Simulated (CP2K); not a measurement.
# CH3BOS (SMILES SB1CO1) at PM3

What is the vertical electron affinity of CH3BOS at PM3? 

Program for the calculation: CP2K 2026.2.

3 further runs of the same task are left out: 3 set aside as unsound or not needed.

## (1) The system as given

The species is CH3BOS (7 atoms), meant as a singlet with charge 0. As SMILES, `SB1CO1`. The shape is that of a GFN2-xTB optimisation. This is one conformer, not always the lowest.

Bond lengths: S1–B2 1.764 Å, B2–C3 1.514 Å, B2–O4 1.326 Å, C3–O4 1.471 Å, S1–H5 1.330 Å, C3–H6 1.083 Å, C3–H7 1.083 Å. Some angles: S1–B2–C3 155.8°, S1–B2–O4 142.2°, C3–B2–O4 62.0°, B2–C3–O4 52.7°, B2–O4–C3 65.3°, B2–S1–H5 97.0°, B2–C3–H6 122.8°, B2–C3–H7 122.9°, O4–C3–H6 112.1°, O4–C3–H7 112.2°.

## (2) Energy and gradient at PM3

The input, job.inp:

```
&GLOBAL
  PROJECT job
  RUN_TYPE ENERGY_FORCE
  PRINT_LEVEL MEDIUM
&END GLOBAL

&FORCE_EVAL
  METHOD Quickstep
  &DFT
    &QS
      METHOD PM3
      EPS_DEFAULT 1.0E-10
      &SE
        &COULOMB
          CUTOFF [angstrom] 50
          RC_RANGE [angstrom] 0
        &END COULOMB
        &EXCHANGE
          CUTOFF [angstrom] 50
          RC_RANGE [angstrom] 0
        &END EXCHANGE
      &END SE
    &END QS
    &POISSON
      PERIODIC NONE
      POISSON_SOLVER ANALYTIC
    &END POISSON
    # SCF settings
    &SCF
      SCF_GUESS ATOMIC
      EPS_SCF 1.0E-06
      MAX_SCF 50
      &OT
        MINIMIZER DIIS
        PRECONDITIONER FULL_SINGLE_INVERSE
      &END OT
      &OUTER_SCF
        EPS_SCF 1.0E-06
        MAX_SCF 8
      &END OUTER_SCF
    &END SCF
    # extra output
    &PRINT
      &MOMENTS
        PERIODIC F
        REFERENCE COM
        MAX_MOMENT 1
      &END MOMENTS
      &MO_CUBES
        NLUMO 5
        NHOMO -1
        WRITE_CUBE F
      &END MO_CUBES
      &HIRSHFELD OFF
      &END HIRSHFELD
    &END PRINT
  &END DFT
  # structure
  &SUBSYS
    &CELL
      ABC 13.5 13 12.9
      PERIODIC NONE
    &END CELL
    &COORD
      S     -1.717410     0.386730    -1.262020
      B     -0.433280    -0.256040    -0.237220
      C      0.821790    -0.192540     0.607410
      O      0.000490    -1.378910     0.319050
      H     -1.299310     1.648770    -1.273810
      H      1.816890    -0.274220     0.187970
      H      0.810840     0.066210     1.658620
    &END COORD
    &TOPOLOGY
      &CENTER_COORDINATES
      &END CENTER_COORDINATES
    &END TOPOLOGY
  &END SUBSYS
  # extra output
  &PRINT
    &FORCES ON
    &END FORCES
  &END PRINT
&END FORCE_EVAL
```

The run is started by

```bash
$ OMP_NUM_THREADS=1 cp2k.psmp -i job.inp > job.out 2>&1
```

Log:

```text
CP2K| version string:                                       CP2K version 2026.2
[...]
 GLOBAL| Method name                                                        CP2K
[...]
 GLOBAL| Run type                                                   ENERGY_FORCE
[...]
                             - Atoms:                                          7
[...]
                             - Spherical basis functions:                     19
[...]
 Number of electrons:                                                         22
[...]
     1 OT DIIS     0.80E-01    0.0     0.40609196       -21.8875764735 -2.19E+01
[...]
     8 OT DIIS     0.80E-01    0.0     0.00000089       -25.8366217935 -2.71E-10
  *** SCF run converged in     8 steps ***
  Core-core repulsion energy [eV]:                           1150.55853366521887
  Core Hamiltonian energy [eV]:                             -1100.57356370661705
  Two-electron integral energy [eV]:                        -1506.07040627391189
  Electronic energy [eV]:                                   -1853.60876684357277
  Total energy [eV]:                                         -703.05023317835412
  Atomic reference energy [eV]:                               700.89082657874167
  Heat of formation [kcal/mol]:                               -49.79710312429562
[...]
 SE_DIPOLE| Moment [Debye]         -2.20475159      -1.60163292      -1.12991065
 SE_DIPOLE| Derivative [a.u.]       0.00000000       0.00000000       0.00000000
 *** WARNING in qs_scf_post_se.F:140 :: Printing of MO cube files not ***
 *** implemented for Semi-Empirical method.                           ***
 ENERGY| Total FORCE_EVAL ( QS ) energy [hartree]            -25.836621793483204
 FORCES| Atomic forces [hartree/bohr]
 FORCES|   Atom     x               y               z               |f|
 FORCES|      1  4.66644948E-03  1.98895183E-03  2.63583364E-03   5.71658107E-03
 FORCES|      2 -2.29774268E-02  3.22538175E-02 -2.31032102E-02   4.58478920E-02
 FORCES|      3 -1.27319732E-02 -4.24456115E-02  7.31828227E-04   4.43200705E-02
 FORCES|      4  2.82417799E-02  1.78626229E-04  1.93744373E-02   3.42490709E-02
 FORCES|      5 -1.45947449E-03 -3.85302806E-03 -4.69191918E-05   4.12044809E-03
 FORCES|      6  5.23338432E-03  4.89577388E-03 -4.39044615E-03   8.40433999E-03
 FORCES|      7 -9.72739248E-04  6.98147010E-03  4.79847638E-03   8.52716377E-03
 FORCES| Sum    -6.66133815E-16 -2.28983499E-15 -2.08166817E-16
 FORCES| Total atomic force                                       2.39382789E-15
[...]
```

Run time: 0.66 s. Hardware: 1 thread of Arm Neoverse V1, shared host.

## (3) The doublet anion at the same level

The input, job.inp:

```
&GLOBAL
  PROJECT_NAME job
  RUN_TYPE ENERGY_FORCE
  PRINT_LEVEL MEDIUM
&END

&FORCE_EVAL
  METHOD QUICKSTEP
  &DFT
    CHARGE -1
    MULTIPLICITY 2
    UNRESTRICTED_KOHN_SHAM T
    # Quickstep
    &QS
      METHOD PM3
      EPS_DEFAULT 1.0E-10
      &SE
        &COULOMB
          CUTOFF [angstrom] 50
          RC_RANGE [angstrom] 0
        &END
        &EXCHANGE
          CUTOFF [angstrom] 50
          RC_RANGE [angstrom] 0
        &END
      &END
    &END
    # isolated system
    &POISSON
      PERIODIC NONE
      POISSON_SOLVER ANALYTIC
    &END
    # self-consistent field
    &SCF
      SCF_GUESS ATOMIC
      EPS_SCF 1.0E-06
      MAX_SCF 40
      &OT ON
        MINIMIZER DIIS
        PRECONDITIONER FULL_ALL
      &END
      &OUTER_SCF
        EPS_SCF 1.0E-06
        MAX_SCF 5
      &END
    &END
    # extra output
    &PRINT
      &MOMENTS
        PERIODIC F
        REFERENCE COM
        MAX_MOMENT 1
      &END
      &MO_CUBES
        NLUMO 5
        NHOMO -1
        WRITE_CUBE F
      &END
      &HIRSHFELD OFF
      &END
    &END
  &END
  # structure
  &SUBSYS
    &CELL
      ABC [angstrom] 13.5 13 12.9
      PERIODIC NONE
    &END
    &COORD
      S     -1.717410     0.386730    -1.262020
      B     -0.433280    -0.256040    -0.237220
      C      0.821790    -0.192540     0.607410
      O      0.000490    -1.378910     0.319050
      H     -1.299310     1.648770    -1.273810
      H      1.816890    -0.274220     0.187970
      H      0.810840     0.066210     1.658620
    &END
    &TOPOLOGY
      &CENTER_COORDINATES
      &END
    &END
  &END
  # extra output
  &PRINT
    &FORCES ON
    &END
  &END
&END
```

The run is started by

```bash
$ OMP_NUM_THREADS=1 cp2k.psmp job.inp > job.out
```

Log:

```text
CP2K| version string:                                       CP2K version 2026.2
[...]
 GLOBAL| Method name                                                        CP2K
[...]
 GLOBAL| Run type                                                   ENERGY_FORCE
[...]
                             - Atoms:                                          7
[...]
                             - Spherical basis functions:                     19
[...]
 Number of electrons:                                                         12
[...]
     1 OT DIIS     0.15E+00    0.0     0.25863626       -21.9550007836 -2.20E+01
[...]
     8 OT DIIS     0.15E+00    0.0     0.00000097       -25.8817537821 -1.95E-09
  *** SCF run converged in     8 steps ***
  Core-core repulsion energy [eV]:                           1150.55853366521887
  Core Hamiltonian energy [eV]:                             -1121.66171351424327
  Two-electron integral energy [eV]:                        -1466.35031439371278
  Electronic energy [eV]:                                   -1854.83687071109966
  Total energy [eV]:                                         -704.27833704588090
  Atomic reference energy [eV]:                               700.89082657874167
  Heat of formation [kcal/mol]:                               -78.11785334778504
[...]
 SE_DIPOLE| Moment [Debye]         -1.44492435      -0.85865558      -0.78587693
 SE_DIPOLE| Derivative [a.u.]       0.00000000       0.00000000       0.00000000
 *** WARNING in qs_scf_post_se.F:140 :: Printing of MO cube files not ***
 *** implemented for Semi-Empirical method.                           ***
 ENERGY| Total FORCE_EVAL ( QS ) energy [hartree]            -25.881753782431247
 FORCES| Atomic forces [hartree/bohr]
 FORCES|   Atom     x               y               z               |f|
 FORCES|      1 -3.14993151E-03  4.42173204E-03 -3.20853810E-03   6.30622704E-03
 FORCES|      2 -1.98521012E-02  4.55890581E-02 -2.40565659E-02   5.52375461E-02
 FORCES|      3 -2.02745569E-02 -4.57365242E-02 -3.63789082E-03   5.01609565E-02
 FORCES|      4  3.89123965E-02 -1.00721587E-02  2.90101066E-02   4.95702458E-02
 FORCES|      5  5.96553210E-04 -4.59620571E-03  1.48507069E-03   4.86686939E-03
 FORCES|      6  4.55853909E-03  4.30432452E-03 -3.76607354E-03   7.31374036E-03
 FORCES|      7 -7.90899166E-04  6.08977402E-03  4.17389108E-03   7.42510847E-03
 FORCES| Sum    -2.22044605E-16 -1.34614542E-15  4.57966998E-16
 FORCES| Total atomic force                                       1.43914734E-15
[...]
```

Wall time 0.99 s (1 thread of Arm Neoverse V1, shared host).

## (4) Outcome

At PM3:

```
                                                 quantity           value
                             singlet CH3BOS: total energy    -25.83662 Eh
                            singlet CH3BOS: dipole moment          2.95 D
singlet CH3BOS: heat of formation at this unrelaxed shape  -49.8 kcal/mol
                 singlet CH3BOS: largest force on an atom      2.358 eV/Å
                              doublet anion: total energy    -25.88175 Eh
 doublet anion: heat of formation at this unrelaxed shape  -78.1 kcal/mol
                  doublet anion: largest force on an atom      2.840 eV/Å
        vertical electron affinity (to the doublet anion)        1.228 eV
```

**Reading.** At fixed nuclei the extra electron is bound by 1.23 eV (28 kcal/mol). The largest force (singlet CH3BOS) is 2.36 eV/Å: the shape isn't a stationary point for this species at this level. A minimal valence basis can't be trusted even for the sign of an electron affinity.
